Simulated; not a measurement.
**CH4Ge: rigid scan of one bond length in Python**

How does the energy of CH4Ge change as one bond is stretched? Aim: a rigid scan of one bond length, for CH4Ge, run from a script.

All numbers are computed with the Python package of the program. Level of theory: PBE0+D4/def2-SVP.

## (1) Starting point

Bond lengths: C1–Ge2 1.928 Å, C1–H3 1.185 Å, C1–H4 1.072 Å, C1–H5 1.147 Å, Ge2–H6 1.566 Å. Angles: C1–Ge2–H6 111.4°, Ge2–C1–H3 108.8°, Ge2–C1–H4 111.0°, Ge2–C1–H5 109.7°, H3–C1–H4 114.0°, H3–C1–H5 103.8°, H4–C1–H5 109.2°.

No structure file is read: the coordinates are typed or built in the script.

## (2) The code

scan.py

```python
'''Potential curve of CH4Ge along one bond.'''

import warnings

import dft as az
from ase import Atoms
import matplotlib.pyplot as plt
import numpy as np

warnings.simplefilter('ignore', az.DeckWarning)

atoms = Atoms(['C', 'Ge', 'H', 'H', 'H', 'H'], positions=[
    (-0.0717, -0.4574, -0.4196),
    (0.7359, 0.2977, 1.1597),
    (-1.2484, -0.4672, -0.2798),
    (0.349, -1.4168, -0.6455),
    (0.0919, 0.2454, -1.3117),
    (0.1854, 1.7343, 1.4506),
])
geometry = az.Crystal.molecule_from_ase(atoms)

symbols = [site.symbol for site in geometry.cartesian_sites]
start = np.array([site.position_ang for site in geometry.cartesian_sites])
axis = (start[1] - start[0]) / np.linalg.norm(start[1] - start[0])
moving = [1, 5]
lengths, energies = [1.697, 1.774, 1.851, 1.928, 2.005, 2.082, 2.159, 2.275], []
for length in lengths:
    xyz = start.copy()
    xyz[moving] += (length - np.linalg.norm(start[1] - start[0])) * axis
    point = az.Crystal.molecule()
    for symbol, xyz in zip(symbols, xyz):
        point = point.atom(symbol, xyz.tolist())
    base = point.calculation()
    base = base.basis(gaussian='def2-SVP')
    base = base.functional('PBE0', dispersion='d4')
    summary = base.run().report
    energies.append(summary['free_energy_ev'])
    print(f'r = {length:6.3f} A  E = {energies[-1]:.5f} eV  <S^2> = {abs(summary["mean_field"]["state"]["spin_squared"]):.3f}')

# quartic fit about the minimum
fit = np.polynomial.Polynomial.fit(lengths, np.array(energies) - min(energies), 4).convert()
roots = [r.real for r in fit.deriv().roots() if abs(r.imag) < 1e-9 and fit.deriv(2)(r.real) > 0]
r_e = min(roots, key=lambda r: abs(r - lengths[int(np.argmin(energies))]))
print(f'minimum of the fit at {r_e:.4f} A, force constant {fit.deriv(2)(r_e):.2f} eV/A^2')
plt.figure(figsize=(4.5, 3))
plt.plot(lengths, np.array(energies) - min(energies), 'o-')
plt.xlabel('bond length (A)')
plt.ylabel('E - E(min) (eV)')
plt.tight_layout()
plt.savefig('scan.png', dpi=100)
```

## (3) What the engine is handed

The engine receives this input (first run):

```yaml
crystal:
  periodic: [false, false, false]
  atoms:
    - { symbol: C, position_ang: [-0.0717, -0.4574, -0.4196] }
    - { symbol: Ge, position_ang: [0.6391963391745803, 0.20728279558039325, 0.9705914171104688] }
    - { symbol: H, position_ang: [-1.2484, -0.4672, -0.2798] }
    - { symbol: H, position_ang: [0.349, -1.4168, -0.6455] }
    - { symbol: H, position_ang: [0.0919, 0.2454, -1.3117] }
    - { symbol: H, position_ang: [0.08869633917458032, 1.6438827955803932, 1.2614914171104687] }
basis:
  gaussian:
    orbitals: def2-SVP
hamiltonian:
  xc: pbe0
  dispersion: d4
```

## (4) Running it

Run with:

```
> python scan.py
```

The program printed:

```text
r =  1.697 A  E = -57601.49443 eV  <S^2> = 0.000
r =  1.774 A  E = -57601.98982 eV  <S^2> = 0.000
r =  1.851 A  E = -57602.27174 eV  <S^2> = 0.000
r =  1.928 A  E = -57602.40000 eV  <S^2> = 0.000
r =  2.005 A  E = -57602.41845 eV  <S^2> = 0.000
r =  2.082 A  E = -57602.35930 eV  <S^2> = 0.000
r =  2.159 A  E = -57602.24616 eV  <S^2> = 0.000
r =  2.275 A  E = -57602.01103 eV  <S^2> = 0.000
minimum of the fit at 1.9801 A, force constant 14.47 eV/A^2
```

Wall time 31 s (1 thread of AMD EPYC, shared host); peak memory 0.23 GiB.

## (5) What changed from run to run

The engine's inputs for some of the other runs:

Run 3, against run 1:

```diff
@@ -5 +5 @@
-    - { symbol: Ge, position_ang: [0.6391963391745803, 0.20728279558039325, 0.9705914171104688] }
+    - { symbol: Ge, position_ang: [0.7037090299423383, 0.26760168215633934, 1.0967490353986316] }
@@ -9 +9 @@
-    - { symbol: H, position_ang: [0.08869633917458032, 1.6438827955803932, 1.2614914171104687] }
+    - { symbol: H, position_ang: [0.15320902994233832, 1.7042016821563393, 1.3876490353986315] }
```

Run 7, against run 1:

```diff
@@ -5 +5 @@
-    - { symbol: Ge, position_ang: [0.6391963391745803, 0.20728279558039325, 0.9705914171104688] }
+    - { symbol: Ge, position_ang: [0.8327344114778543, 0.3882394553082315, 1.349064271974957] }
@@ -9 +9 @@
-    - { symbol: H, position_ang: [0.08869633917458032, 1.6438827955803932, 1.2614914171104687] }
+    - { symbol: H, position_ang: [0.2822344114778543, 1.8248394553082314, 1.6399642719749568] }
```

Run 8, against run 1:

```diff
@@ -5 +5 @@
-    - { symbol: Ge, position_ang: [0.6391963391745803, 0.20728279558039325, 0.9705914171104688] }
+    - { symbol: Ge, position_ang: [0.8813283863418798, 0.4336744607810221, 1.4440920883478587] }
@@ -9 +9 @@
-    - { symbol: H, position_ang: [0.08869633917458032, 1.6438827955803932, 1.2614914171104687] }
+    - { symbol: H, position_ang: [0.33082838634187983, 1.870274460781022, 1.734992088347859] }
```

Lines on the test bed's own set-up are left out of the output.

## (6) Run by run

The 8 runs, in the order started:

| run | distance (Å) | energy from run 5 (eV) | SCF cycles | CPU time (s) |
| --- | --- | --- | --- | --- |
| 1 | 1.70 | 0.9240 | 15 | 3.9 |
| 2 | 1.77 | 0.4286 | 15 | 3.2 |
| 3 | 1.85 | 0.1467 | 15 | 3.5 |
| 4 | 1.93 | 0.0185 | 16 | 3.5 |
| 5 | 2.00 | 0.0000 | 15 | 3.3 |
| 6 | 2.08 | 0.0592 | 16 | 3.2 |
| 7 | 2.16 | 0.1723 | 15 | 3.5 |
| 8 | 2.27 | 0.4074 | 15 | 3.2 |

## (7) Summary of results

| quantity | value |
| --- | --- |
| bond length at the fit's minimum | 1.9801 Å |
| runs compared | 8 |
| range of energy | 0.924 eV |
| lowest point, distance (Å) | 2.00 |

What this shows: The curve has its lowest point inside the range, at 2.00. The ends stand 0.924 and 0.407 eV above it. The distance scanned is the script's pair 0, 1. Notes:
- The rest of the molecule is held rigid at a force-field or estimated start geometry, and the basis set is modest; single-reference methods fail as a bond breaks.
- The orbitals are restricted, so S² is zero by construction.
